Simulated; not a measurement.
# Zn (bcc type): how the settings move a single-point run

How sensitive is a single-point run of Zn (bcc type) to its settings? A reference run comes first, then one run with altered input.

Method: reference: DFT, PBEsol, all-electron PAW with datasets made for the crystal, scalar-relativistic.

1 further run of the same task is left out (it didn't finish). Runs told in other sessions of the task aren't counted.

## Step 1: Starting point

It takes space group Im-3m (No. 229, cubic). The conventional cell has a = 3.061 Å, b = 3.061 Å, c = 3.061 Å, α = 90.00°, β = 90.00°, γ = 90.00°. Zn (site symmetry m-3m) has 8 Zn at 2.65 Å in its first shell of neighbours.

Structure file:

```
CELL_PARAMETERS angstrom
-1.53075 1.53075 1.53075
1.53075 -1.53075 1.53075
1.53075 1.53075 -1.53075
ATOMIC_POSITIONS crystal
Zn 0.00000 0.00000 0.00000
```

## Step 2: Reference

Contents of input.yaml:

```yaml
crystal:
  lattice:
    - [-1.5307457518, 1.5307457518, 1.5307457518]
    - [1.5307457518, -1.5307457518, 1.5307457518]
    - [1.5307457518, 1.5307457518, -1.5307457518]
  atoms:
    - { symbol: Zn, position: [0.0, 0.0, 0.0] }
kpoints:
  mp_grid: { grid: [19, 19, 19] }
scf:
  occupations: { method: fermi_dirac, width: 0.05 }
hamiltonian:
  xc: pbesol
  pseudopotentials: { kind: all_electron, datasets: crystal }
output:
  forces: true
  stress: true
  eigenvalues: true
```

Started as:

```console
$ dft run input.yaml --threads 1 --pin off --max-ram 2048MiB --backend cpu --events-out ev --progress --plain --runs-dir out
```

The main lines of its log:

```text
[...]
Basis set: ecut = 280 eV, 141 PW (Γ), exchange–correlation on 30×30×30 points (8 copies of the dense FFT grid, shifted against one another)
[...]
k-points: 220 of 6859
[...]
SCF iter   1: F=—  HF=-48834.899706 eV  |F-HF|=—  |Δ(HF+E_count)|=         —  Δρ=4.67e-2  dr2=3.15e-1  ethr=2.73e-3  ⟨swp⟩=2.4  Hψ=13001  notcnv=0
preconditioner: auto → none  [metal: Δε(μ)=0.025 eV  Ē_g=16.743 eV  σ=0.050 eV  W_gap=0.12  n_scr=0 (ndim 8)  ℏωp=34.0 eV  f_vac=0.000  D(μ)=0.40/eV (n_scr^D=0)]
[...]
SCF iter   2: F=—  HF=-48834.851326 eV  |F-HF|=—  |Δ(HF+E_count)|=   4.84e-2  Δρ=8.23e-3  dr2=3.65e-3  ethr=3.00e-5  ⟨swp⟩=2.0  Hψ=10708  notcnv=0
[...]
SCF iter   9: F=—  HF=-48834.820460 eV  |F-HF|=—  |Δ(HF+E_count)|=   2.73e-8  Δρ=1.50e-5  dr2=2.71e-8  ethr=7.79e-12  ⟨swp⟩=3.4  Hψ=4953  notcnv=0
SCF iter  10: F=-48834.820460 eV  HF=-48834.820460 eV  |F-HF|=7.13e-10  |Δ(HF+E_count)|=   2.56e-8  Δρ=1.49e-6  dr2=2.78e-10  ethr=7.79e-12  ⟨swp⟩=3.2  Hψ=4923  notcnv=0
[...]
SCF converged after 10 iterations
Free energy (F): -48834.820459 eV
[...]
E sigma→0 (E₀):  -48834.818946 eV
[...]
Fermi energy:    14.998785 eV
[...]
  P = ⅓ Tr σ = 0.0122 GPa (0.122 kbar)
[...]
```

Wall time 8.9 s (1 thread of AMD EPYC 7R43 (Zen 3), shared host); peak memory 0.45 GiB.

## Step 3: Changed: occupations.method gaussian, occupations.width 0.3, dispersion d3bjatm

Edit input.yaml of step 2 so:

```diff
@@ -10,3 +10,3 @@
 scf:
-  occupations: { method: fermi_dirac, width: 0.05 }
+  occupations: { method: gaussian, width: 0.3 }
 hamiltonian:
@@ -14,2 +14,3 @@
   pseudopotentials: { kind: all_electron, datasets: crystal }
+  dispersion: d3bjatm
 output:
```

Started as:

```console
$ dft run input.yaml --threads 1 --pin off --max-ram 2048MiB --backend cpu --events-out ev --progress --plain --runs-dir out
```

The log of the run:

```text
hamiltonian.pseudopotentials.datasets: crystal makes datasets for this crystal and solves the spheres of its atoms anew in each pass: cutoff 280.0 eV, the density's 1120.0 eV; for an error of 0.50 meV an atom under PBE, 0.5 meV for the cell; an energy difference from a run of another recipe may be off by several times the error for the cell, under r2SCAN by more, where some 0.1 meV an atom stays at smaller errors; Zn in spheres of 1.323 Å, 12 of its electrons in bands, 8 on its site; only band paths and densities of states list, in semicore columns, the levels of the semicore shells that are solved separately: 3s of Zn, 3p of Zn
Engine: dft
Pseudopotentials: kind: all_electron
Pseudopotential: Zn, paw, valence charge 20, recommended cutoff 280 eV (normal), Koelling and Harmon's equation, gaussian nucleus
Functional definition: PBEsol
  exchange = pbesol_x
  correlation = pbesol_c
Crystal: 1 atoms, lattice volume = 14.347 Å³
Basis set: ecut = 280 eV, 141 PW (Γ), exchange–correlation on 30×30×30 points (8 copies of the dense FFT grid, shifted against one another)
Bands: 10, of which v1, the nominal top of the filled ones, is band 6 counted from 1 (5 counted from 0)
Symmetry: 48 space group operations
Space group: Im-3m (ITA 229), of the structure as read, at distance tolerance 2.4e-5 Å
k-points: 220 of 6859
Non-local potential: Zn, projectors of the file, l = 0: 1, l = 1: 1, l = 2: 2
PAW form: soft (Blöchl's): semilocal exchange-correlation on the pseudo side does not see the compensation charge
PAW one-centre angular grid: Zn, 590 points (default); XC on its mesh's 1911 points in the sphere
Initial density: superposition of atomic densities (neutral atoms: chi_scale 0, normalization atom)
Initial wavefunctions: pseudopotential atomic-orbital guess
Functional: x = pbesol(κ = 0.804, μ = 0.12345679012345678), c = pbesol(β = 0.046)
iter 1 solved again at ethr=2.74e-3 eV; its pass at ethr=1.00e-1 eV (dr2=3.29e-1 eV) is discarded
SCF iter   1: F=—  HF=-48835.245838 eV  |F-HF|=—  |Δ(HF+E_count)|=         —  Δρ=4.68e-2  dr2=3.15e-1  ethr=2.74e-3  ⟨swp⟩=2.5  Hψ=13013  notcnv=0
preconditioner: auto → none  [metal: Δε(μ)=0.001 eV  Ē_g=16.744 eV  σ=0.300 eV  W_gap=0.00  n_scr=0 (ndim 8)  ℏωp=34.0 eV  f_vac=0.000  D(μ)=0.34/eV (n_scr^D=0)]
iter 2 solved again at ethr=3.02e-5 eV; its pass at ethr=2.63e-3 eV (dr2=3.63e-3 eV) is discarded
SCF iter   2: F=—  HF=-48835.197258 eV  |F-HF|=—  |Δ(HF+E_count)|=   4.86e-2  Δρ=8.27e-3  dr2=3.68e-3  ethr=3.02e-5  ⟨swp⟩=2.0  Hψ=10139  notcnv=0
SCF iter   3: F=—  HF=-48835.170465 eV  |F-HF|=—  |Δ(HF+E_count)|=   2.68e-2  Δρ=1.08e-2  dr2=1.71e-2  ethr=3.02e-5  ⟨swp⟩=3.1  Hψ=4905  notcnv=0
SCF iter   4: F=—  HF=-48835.165921 eV  |F-HF|=—  |Δ(HF+E_count)|=   4.54e-3  Δρ=2.73e-3  dr2=1.11e-3  ethr=3.02e-5  ⟨swp⟩=3.0  Hψ=4758  notcnv=0
SCF iter   5: F=—  HF=-48835.166312 eV  |F-HF|=—  |Δ(HF+E_count)|=   3.91e-4  Δρ=3.85e-4  dr2=1.99e-5  ethr=9.24e-6  ⟨swp⟩=2.2  Hψ=3591  notcnv=0
SCF iter   6: F=—  HF=-48835.166326 eV  |F-HF|=—  |Δ(HF+E_count)|=   1.41e-5  Δρ=8.57e-5  dr2=8.74e-7  ethr=1.66e-7  ⟨swp⟩=2.2  Hψ=5142  notcnv=0
SCF iter   7: F=—  HF=-48835.166328 eV  |F-HF|=—  |Δ(HF+E_count)|=   1.51e-6  Δρ=9.73e-6  dr2=4.95e-9  ethr=7.28e-9  ⟨swp⟩=3.0  Hψ=4750  notcnv=0
SCF iter   8: F=—  HF=-48835.166330 eV  |F-HF|=—  |Δ(HF+E_count)|=   2.18e-6  Δρ=6.31e-6  dr2=9.19e-10  ethr=4.12e-11  ⟨swp⟩=3.0  Hψ=4477  notcnv=0
SCF iter   9: F=—  HF=-48835.166330 eV  |F-HF|=—  |Δ(HF+E_count)|=   2.76e-8  Δρ=1.50e-5  dr2=2.71e-8  ethr=7.66e-12  ⟨swp⟩=3.4  Hψ=4982  notcnv=0
SCF iter  10: F=-48835.166330 eV  HF=-48835.166330 eV  |F-HF|=7.20e-10  |Δ(HF+E_count)|=   2.58e-8  Δρ=1.49e-6  dr2=2.80e-10  ethr=7.66e-12  ⟨swp⟩=3.2  Hψ=4946  notcnv=0
SCF 1 converged in 10 iterations: F = -48835.166329 eV  dr2 = 2.80e-10
  Residual-converged pass: ⟨swp⟩=1.1  Hψ=2227  notcnv=0  max |occ|·‖R‖ = 3.7e-6 eV (tolerance 3.7e-6 eV)  dr2=2.77e-10  dr2_onsite=7.62e-10  max |Δocc| = 1.2e-12
SCF converged after 10 iterations
Free energy (F): -48835.166329 eV
Harris-Foulkes:  -48835.166329 eV  (|F-HF|=7.20e-10)
Internal energy: -48835.151798 eV  (E = F + TS)
E sigma→0 (E₀):  -48835.159064 eV
Entropy (-TS):   -0.014531 eV (-14.531 meV/atom)
Past the cutoff: the bands carry plane waves up to 1.75 times it, of which those up to 1.5 times it add -0.000201 eV an atom, each by itself; the spheres take 0.000254 eV an atom off the energy for waves past 1.75 times it
By the cutoff:   a pressure is off by up to 0.008 GPa (1.2 times the spheres' own share and the shells' term, over an atom's volume, and 0.004 GPa: a bound that held against runs at twice the plane waves)
Past the cutoffs: a stress includes 0.0021 GPa for waves and charges beyond them, in addition to the slope of what the spheres take
In the spheres:  the bands' charges fall short by 5.2e-7 e at most (sound up to 1e-3), those of shells solved beside the bands by 3.4e-9 e (sound up to 5e-4)
Fermi energy:    14.973300 eV
--- Per-component energies (eV) ---
  The terms above E_closure are by the made datasets' own strengths, without shells solved beside the bands.
--- Forces (eV/Å), atoms counted from 1 ---
  atom   1  Zn    -0.00000000    -0.00000000     0.00000000
  max |Σ_I F_I| component: 4.31e-32 eV/Å
--- Stress (GPa, compression-positive) ---
       -3.397851       0.000000      -0.000000
        0.000000      -3.397851       0.000000
       -0.000000      -0.000000      -3.397851
  P = ⅓ Tr σ = -3.3979 GPa (-33.979 kbar)
  It holds what live shells' own plane waves past their cutoff add
--- Band table (eV; the first three rows and the last of 220) ---
  k-point 0: bands = ["3.9107", "6.9651", "6.9651", "6.9651", "7.5392", "7.5392", "35.0383", "35.0383"]
  k-point 1: bands = ["4.0029", "6.9555", "6.9670", "6.9886", "7.5299", "7.5398", "33.4080", "34.2191"]
  k-point 2: bands = ["4.2762", "6.9277", "6.9730", "7.0572", "7.5061", "7.5416", "30.6461", "32.8366"]
  k-point 219: bands = ["6.3211", "6.3230", "7.8168", "7.8168", "7.8241", "18.5861", "19.1998", "19.1998"]
```

Run time: 10 s. Hardware: 1 thread of AMD EPYC 7R43 (Zen 3), shared host; peak memory 0.45 GiB.

The energy moves by -340.1 meV/atom, nearly all of it the dispersion term itself (-339.6 meV/atom); that offset belongs to the model and is no gain or loss of stability; the pressure goes from 0.0 to -3.4 GPa.

## Step 4: Side by side

```
                                                                      run     ending                                                   energy change  pressure (GPa)  gap (eV)  force (eV/Å)  cycles   time
                                                                reference  converged                                                               0             0.0      0.00          0.00      10  8.9 s
1: occupations.method gaussian, occupations.width 0.3, dispersion d3bjatm  converged  -340.1 meV/atom (σ→0) (dispersion and other settings together)            -3.4      0.00          0.00      10   10 s
```

Residual by cycle in the longest SCF loop of each run; runs are numbered as in the table. The quantity is the density residual dr2, in eV.

```
cycle  reference    run 1
    1      0.315    0.315
    2    0.00365  0.00368
    3     0.0171   0.0171
    4     0.0011  0.00111
    5     1.9e-5   2.0e-5
    6     8.5e-7   8.7e-7
    7     5.0e-9   4.9e-9
    8    9.3e-10  9.2e-10
    9     2.7e-8   2.7e-8
   10    2.8e-10  2.8e-10
```

**Reading.** The energy moves by -340.1 meV/atom, nearly all of it the dispersion term itself (-339.6 meV/atom); that offset belongs to the model and is no gain or loss of stability; the pressure goes from 0.0 to -3.4 GPa.
